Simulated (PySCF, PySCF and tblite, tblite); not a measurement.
# C8H8O3: conformers and averaged spectra, part 2 of 2

PySCF and tblite. Atoms count from 0. Earlier steps stand in the parts before.

## Step 4: Shieldings, conformer 2: PBE0/pcSseg-1

The job: settings as JSON, then the geometry in Å.

```
{"job": {"xc": "PBE0", "basis": "pcSseg-1", "kind": "nmr", "pop": false}, "charge": 0, "multiplicity": 1}
C      3.259478    -0.196338    -0.916739
C      1.915882     0.353993    -0.528833
O      1.653884     1.514910    -0.368753
O      1.028265    -0.645432    -0.381743
C     -0.276776    -0.313456    -0.020120
C     -1.120185     0.520681    -1.004279
C     -2.369713     0.214604    -0.700836
C     -2.262367    -0.789239     0.451637
C     -1.766144     0.026532     1.649671
C     -0.513259     0.331609     1.359489
O     -1.067814    -1.479841     0.089553
H      3.967524     0.617913    -1.035637
H      3.166194    -0.752180    -1.846282
H      3.602693    -0.883239    -0.147234
H     -0.699622     1.196170    -1.718983
H     -3.293833     0.572530    -1.105553
H     -3.088731    -1.472710     0.609050
H     -2.369015     0.284284     2.495754
H      0.223738     0.908458     1.877141
```

What it wrote:

```text
coarse grid: 16912 points
cycle   1  E = -534.2779816449  dE =  2.326e+00  |g| = 1.071e+00  |ddm| = 4.148e+00
cycle   2  E = -533.9081032042  dE =  3.699e-01  |g| = 1.791e+00  |ddm| = 1.933e+00
cycle   3  E = -534.4762627590  dE = -5.682e-01  |g| = 3.102e-01  |ddm| = 1.352e+00
cycle   4  E = -534.4935012434  dE = -1.724e-02  |g| = 9.408e-02  |ddm| = 2.657e-01
cycle   5  E = -534.4947823564  dE = -1.281e-03  |g| = 3.224e-02  |ddm| = 7.187e-02
cycle   6  E = -534.4949974923  dE = -2.151e-04  |g| = 6.036e-03  |ddm| = 2.889e-02
cycle   7  E = -534.4950040500  dE = -6.558e-06  |g| = 2.532e-03  |ddm| = 7.417e-03
final grid: 166264 points
cycle   8  E = -534.5947891496  dE = -3.029e-05  |g| = 1.692e-02  |ddm| = 4.618e-02
cycle   9  E = -534.5947038342  dE =  8.532e-05  |g| = 2.732e-02  |ddm| = 2.995e-02
cycle  10  E = -534.5948409259  dE = -1.371e-04  |g| = 2.481e-03  |ddm| = 1.924e-02
cycle  11  E = -534.5948421916  dE = -1.266e-06  |g| = 5.707e-04  |ddm| = 2.170e-03
cycle  12  E = -534.5948422512  dE = -5.960e-08  |g| = 1.872e-04  |ddm| = 5.851e-04
cycle  13  E = -534.5948422586  dE = -7.424e-09  |g| = 3.800e-05  |ddm| = 1.859e-04
cycle  14  E = -534.5948422588  dE = -2.281e-10  |g| = 1.547e-05  |ddm| = 4.356e-05
converged SCF energy = -534.5948422588

GIAO shielding tensors (ppm)
atom      isotropic    diamagn.    paramagn.     s11        s22        s33       span
  0 C      162.824     248.140     -85.316    140.556    153.854    194.063     53.507
  1 C       10.731     249.236    -238.504    -95.498     56.071     71.621    167.118
  2 O     -123.991     404.706    -528.697   -419.361   -232.387    279.775    699.136
  3 O      105.518     403.372    -297.854    -48.044    154.952    209.644    257.688
  4 C       68.415     233.470    -165.055     54.860     57.115     93.269     38.409
  5 C       31.403     252.474    -221.070    -95.378     40.920    148.667    244.045
  6 C       30.117     254.983    -224.866   -103.556     44.550    149.356    252.911
  7 C      104.800     254.560    -149.760     83.866     91.460    139.075     55.209
  8 C       30.141     254.788    -224.647   -103.504     44.550    149.378    252.881
  9 C       31.427     252.423    -220.996    -95.337     40.929    148.688    244.025
 10 O       76.649     398.515    -321.866     45.872     64.745    119.330     73.458
 11 H       29.721      26.060       3.661     25.750     28.015     35.398      9.648
 12 H       29.253      27.542       1.712     25.534     28.435     33.791      8.257
 13 H       29.252      27.678       1.574     25.541     28.424     33.792      8.252
 14 H       24.168      32.026      -7.858     19.834     24.143     28.527      8.692
 15 H       24.368      32.123      -7.755     21.501     25.052     26.552      5.051
 16 H       26.534      32.628      -6.094     23.805     24.483     31.313      7.507
 17 H       24.371      32.226      -7.855     21.505     25.053     26.554      5.049
 18 H       24.169      32.173      -8.004     19.835     24.141     28.531      8.697
```

Wall time 2.4 min (1 thread of Intel Xeon at 2.50GHz, shared host); peak memory 1 GiB.

This run: HOMO -6.71 eV, LUMO -0.91 eV; dipole 0.43 D.

## Step 5: Boltzmann average: properties at PBE0/pcSseg-1

The job: settings as JSON, then the geometry in Å.

```
{"job": {"study": "conf", "smiles": "CC(=O)O[C@]12C=C[C@H](C=C1)O2", "search": {"seed": 1165, "n_embed": 90, "ff_keep": 18, "window": 3.0, "nmax": 5, "temps": [150, 200, 250, 298.15, 400], "t_ref": 298.15, "order": 0.001}, "level": {"nmr": {"xc": "PBE0", "basis": "pcSseg-1"}}, "kind": "conf"}, "charge": 0, "multiplicity": 1}
C      3.259478    -0.196338    -0.916739
C      1.915882     0.353993    -0.528833
O      1.653884     1.514910    -0.368753
O      1.028265    -0.645432    -0.381743
C     -0.276776    -0.313456    -0.020120
C     -1.120185     0.520681    -1.004279
C     -2.369713     0.214604    -0.700836
C     -2.262367    -0.789239     0.451637
C     -1.766144     0.026532     1.649671
C     -0.513259     0.331609     1.359489
O     -1.067814    -1.479841     0.089553
H      3.967524     0.617913    -1.035637
H      3.166194    -0.752180    -1.846282
H      3.602693    -0.883239    -0.147234
H     -0.699622     1.196170    -1.718983
H     -3.293833     0.572530    -1.105553
H     -3.088731    -1.472710     0.609050
H     -2.369015     0.284284     2.495754
H      0.223738     0.908458     1.877141
```

What it wrote:

```text
conformer  sym    E(xTB)   E(DFT)   G(298.15 K)  weight  dipole/D
    1     C1      0.000    0.846    0.820   0.2005    2.264
    2     Cs      0.731    0.000    0.000   0.7995    0.430

mean shielding (ppm) by class
class atoms           150 K      200 K      250 K   298.15 K      400 K
  0 C  0            162.844    162.863     162.88    162.894    162.917
  1 C  1             10.831     10.923      11.01     11.081     11.194
  2 O  2           -124.724   -125.409   -126.047   -126.571   -127.409
  3 O  3            105.787    106.038    106.272    106.465    106.772
  4 C  4             68.554     68.684     68.805     68.904     69.063
  5 C  5,9           31.345      31.28     31.219     31.169      31.09
  6 C  6,8           30.182     30.231     30.277     30.314     30.375
  7 C  7            104.796    104.793     104.79    104.787    104.783
  8 O  10            76.253     75.884     75.539     75.257     74.805
  9 H  11,12,13      29.414     29.418     29.423     29.426     29.432
 10 H  14,18          24.18     24.191     24.201     24.209     24.223
 11 H  15,17          24.37     24.371     24.372     24.372     24.373
 12 H  16            26.537      26.54     26.543     26.545     26.549
```

Run time: 5.3 min. Hardware: 1 thread of Intel Xeon at 2.50GHz, shared host. This counts the runs that the step sums up.

The search (ETKDG and KDG, MMFF94s, GFN2-xTB) embedded 90 structures, kept 2 distinct ones after the force field and 2 after xTB; 2 were carried on (window 3.0 kcal/mol at the search's own energies). Energies: PBE0/pcSseg-1 with D3(BJ).

The conformers at 298 K:

| no. | group | mirror pair | ΔE xTB | ΔE DFT | ΔG | weight (%) | μ (D) | O2–C1–O3–C4 (°) | C1–O3–C4–O10 (°) | A, B, C (GHz) |
| --- | --- | --- | --- | --- | --- | --- | --- | --- | --- | --- |
| 1 | C1 | yes | 0.00 | 0.85 | 0.82 | 20.1 | 2.26 | 7 | 71 | 2.79, 0.88, 0.78 |
| 2 | Cs | no | 0.73 | 0.00 | 0.00 | 80.0 | 0.43 | 0 | -180 | 2.83, 0.81, 0.81 |

Energies in kcal/mol. ΔG holds xTB vibrations and rotation, symmetry numbers and mirror pairs.

Weights (%) by temperature:

| no. | 150 K | 200 K | 250 K | 298 K | 400 K |
| --- | --- | --- | --- | --- | --- |
| 2 | 94.3 | 89.0 | 84.0 | 80.0 | 73.4 |
| 1 | 5.7 | 11.0 | 16.0 | 20.1 | 26.6 |

How the weights hang on the way they are made:

| scheme | 2 | 1 | mean μ (D) |
| --- | --- | --- | --- |
| DFT free energy | 80 | 20 | 0.80 |
| DFT energy, symmetry counted | 68 | 32 | 1.02 |
| DFT energy alone | 81 | 19 | 0.79 |
| xTB energy, symmetry counted | 13 | 87 | 2.03 |
| xTB free energy | 22 | 78 | 1.86 |
| lowest conformer only | 100 | 0 | 0.43 |
| equal weights | 50 | 50 | 1.35 |
| conformers found from three starts alone | 0 | 100 | 2.26 |

Shifts against references run at the same level (17O H2O 336.1, 13C TMS 186.9, 1H TMS 31.72 ppm of shielding), by class of atoms, at 298 K:

| atoms | environment | no. 2 | no. 1 | average |
| --- | --- | --- | --- | --- |
| C1 | ester carbonyl carbon | 176.2 | 174.5 | 175.8 |
| C6, C8 | alkene CH | 156.8 | 155.9 | 156.6 |
| C5, C9 | alkene CH | 155.5 | 156.7 | 155.8 |
| C4 | sp3 carbon bearing two oxygens | 118.5 | 116.1 | 118.0 |
| C7 | allylic sp3 CH bonded to O | 82.1 | 82.2 | 82.1 |
| C0 | methyl carbon α to a carbonyl | 24.1 | 23.8 | 24.0 |
| H14, H18 | hydrogen on an alkene CH | 7.55 | 7.34 | 7.51 |
| H15, H17 | hydrogen on an alkene CH | 7.35 | 7.33 | 7.34 |
| H16 | hydrogen on an allylic sp3 CH bonded to O | 5.18 | 5.12 | 5.17 |
| H11, H12, H13 | hydrogen on a methyl carbon α to a carbonyl | 2.31 | 2.22 | 2.29 |
| O2 | ester carbonyl oxygen | 460.1 | 472.9 | 462.6 |
| O10 | ether oxygen | 259.4 | 266.4 | 260.8 |
| O3 | ester alkoxy oxygen | 230.6 | 225.8 | 229.6 |

Effective distances for nuclear Overhauser effects, ⟨r⁻⁶⟩^(−1/6) over all pairs of two classes (Å): H15···H16 2.68; H14···H15 3.05.

## Step 6: Shieldings, conformer 1: PBE0/pcSseg-1

The job: settings as JSON, then the geometry in Å.

```
{"job": {"xc": "PBE0", "basis": "pcSseg-1", "scf": {"max_cycle": 96}, "kind": "nmr", "pop": false}, "charge": 0, "multiplicity": 3}
C      3.139062     0.043912     1.310201
C      1.668253    -0.241899     1.190781
O      0.979207    -0.734965     2.034990
O      1.223837     0.136753    -0.032533
C     -0.140716     0.085276    -0.277136
C     -0.935820    -1.179040     0.096930
C     -2.189440    -0.766455     0.172029
C     -2.134398     0.729255    -0.156301
C     -1.792676     0.799568    -1.649507
C     -0.536465     0.395180    -1.730134
O     -0.880968     1.082670     0.416462
H      3.567226    -0.562636     2.102257
H      3.262721     1.095666     1.561107
H      3.636091    -0.143961     0.363454
H     -0.493543    -2.143504     0.230563
H     -3.089723    -1.304870     0.384002
H     -2.936569     1.359083     0.210829
H     -2.481195     1.094868    -2.414071
H      0.125312     0.264349    -2.559929
```

What it wrote:

```text
NotImplementedError: this response code serves closed shells only; the SCF ended at -534.47122858 Eh with <S^2> = 2.0081
```

Run time: 4 min. Hardware: 1 thread of Intel Xeon at 2.50GHz, shared host; peak memory 1 GiB.

**What went wrong.** The input makes an open shell, and this response code serves closed shells alone. Cure: restore the closed-shell charge and spin, or use an unrestricted response code.

## Step 7: Shieldings, conformer 2: PBE0/pcSseg-1

The job: settings as JSON, then the geometry in Å.

```
{"job": {"xc": "PBE0", "basis": "pcSseg-1", "scf": {"max_cycle": 96}, "kind": "nmr", "pop": false}, "charge": 0, "multiplicity": 3}
C      3.259478    -0.196338    -0.916739
C      1.915882     0.353993    -0.528833
O      1.653884     1.514910    -0.368753
O      1.028265    -0.645432    -0.381743
C     -0.276776    -0.313456    -0.020120
C     -1.120185     0.520681    -1.004279
C     -2.369713     0.214604    -0.700836
C     -2.262367    -0.789239     0.451637
C     -1.766144     0.026532     1.649671
C     -0.513259     0.331609     1.359489
O     -1.067814    -1.479841     0.089553
H      3.967524     0.617913    -1.035637
H      3.166194    -0.752180    -1.846282
H      3.602693    -0.883239    -0.147234
H     -0.699622     1.196170    -1.718983
H     -3.293833     0.572530    -1.105553
H     -3.088731    -1.472710     0.609050
H     -2.369015     0.284284     2.495754
H      0.223738     0.908458     1.877141
```

What it wrote:

```text
NotImplementedError: this response code serves closed shells only; the SCF ended at -534.47120390 Eh with <S^2> = 2.0082
```

Wall time 2.9 min (1 thread of Intel Xeon at 2.50GHz, shared host); peak memory 1 GiB.

Why it failed: The input makes an open shell, and this response code serves closed shells alone. Cure: restore the closed-shell charge and spin, or use an unrestricted response code.

## Step 8: Averages: properties at PBE0/pcSseg-1 (faulty)

The job: settings as JSON, then the geometry in Å.

```
{"job": {"study": "conf", "smiles": "CC(=O)O[C@]12C=C[C@H](C=C1)O2", "search": {"seed": 1165, "n_embed": 90, "ff_keep": 18, "window": 3.0, "nmax": 5, "temps": [150, 200, 250, 298.15, 400], "t_ref": 298.15, "order": 0.001}, "level": {"nmr": {"xc": "PBE0", "basis": "pcSseg-1", "scf": {"max_cycle": 96}}, "alter": {"mult": 3}, "change": "wrong multiplicity", "top": 3}, "kind": "conf"}, "charge": 0, "multiplicity": 3}
C      3.139062     0.043912     1.310201
C      1.668253    -0.241899     1.190781
O      0.979207    -0.734965     2.034990
O      1.223837     0.136753    -0.032533
C     -0.140716     0.085276    -0.277136
C     -0.935820    -1.179040     0.096930
C     -2.189440    -0.766455     0.172029
C     -2.134398     0.729255    -0.156301
C     -1.792676     0.799568    -1.649507
C     -0.536465     0.395180    -1.730134
O     -0.880968     1.082670     0.416462
H      3.567226    -0.562636     2.102257
H      3.262721     1.095666     1.561107
H      3.636091    -0.143961     0.363454
H     -0.493543    -2.143504     0.230563
H     -3.089723    -1.304870     0.384002
H     -2.936569     1.359083     0.210829
H     -2.481195     1.094868    -2.414071
H      0.125312     0.264349    -2.559929
```

What it wrote:

```text
no average
```

It took 6.9 min on 1 thread of Intel Xeon at 2.50GHz, shared host. This counts the runs that the step sums up.

No conformer has a converged result at this level, so there is no average. The input was wrong on purpose: wrong multiplicity.

## Step 9: Results

The summary covers parts 1 to 2.

| quantity | value |
| --- | --- |
| conformers | 2; the first in weight is no. 2 (Cs), 80 % at 298 K |
| root-mean-square dipole | 1.08 D |
| averaged 13C shifts (PBE0/pcSseg-1) | 175.8, 156.6, 155.8, 118.0, 82.1, 24.0 ppm |
| averaged 1H shifts (PBE0/pcSseg-1) | 7.51, 7.34, 5.17, 2.29 ppm |
| stages that failed or stayed incomplete | 3 |

What this shows: At 298 K conformer 2 holds 80 % of the ensemble (94 % at 150 K, 73 % at 400 K). xTB puts no. 1 lowest, DFT no. 2. Among conformers over 5 %, C4 differs by 2.4 ppm, while the average moves by 0.5 ppm from 150 to 400 K.
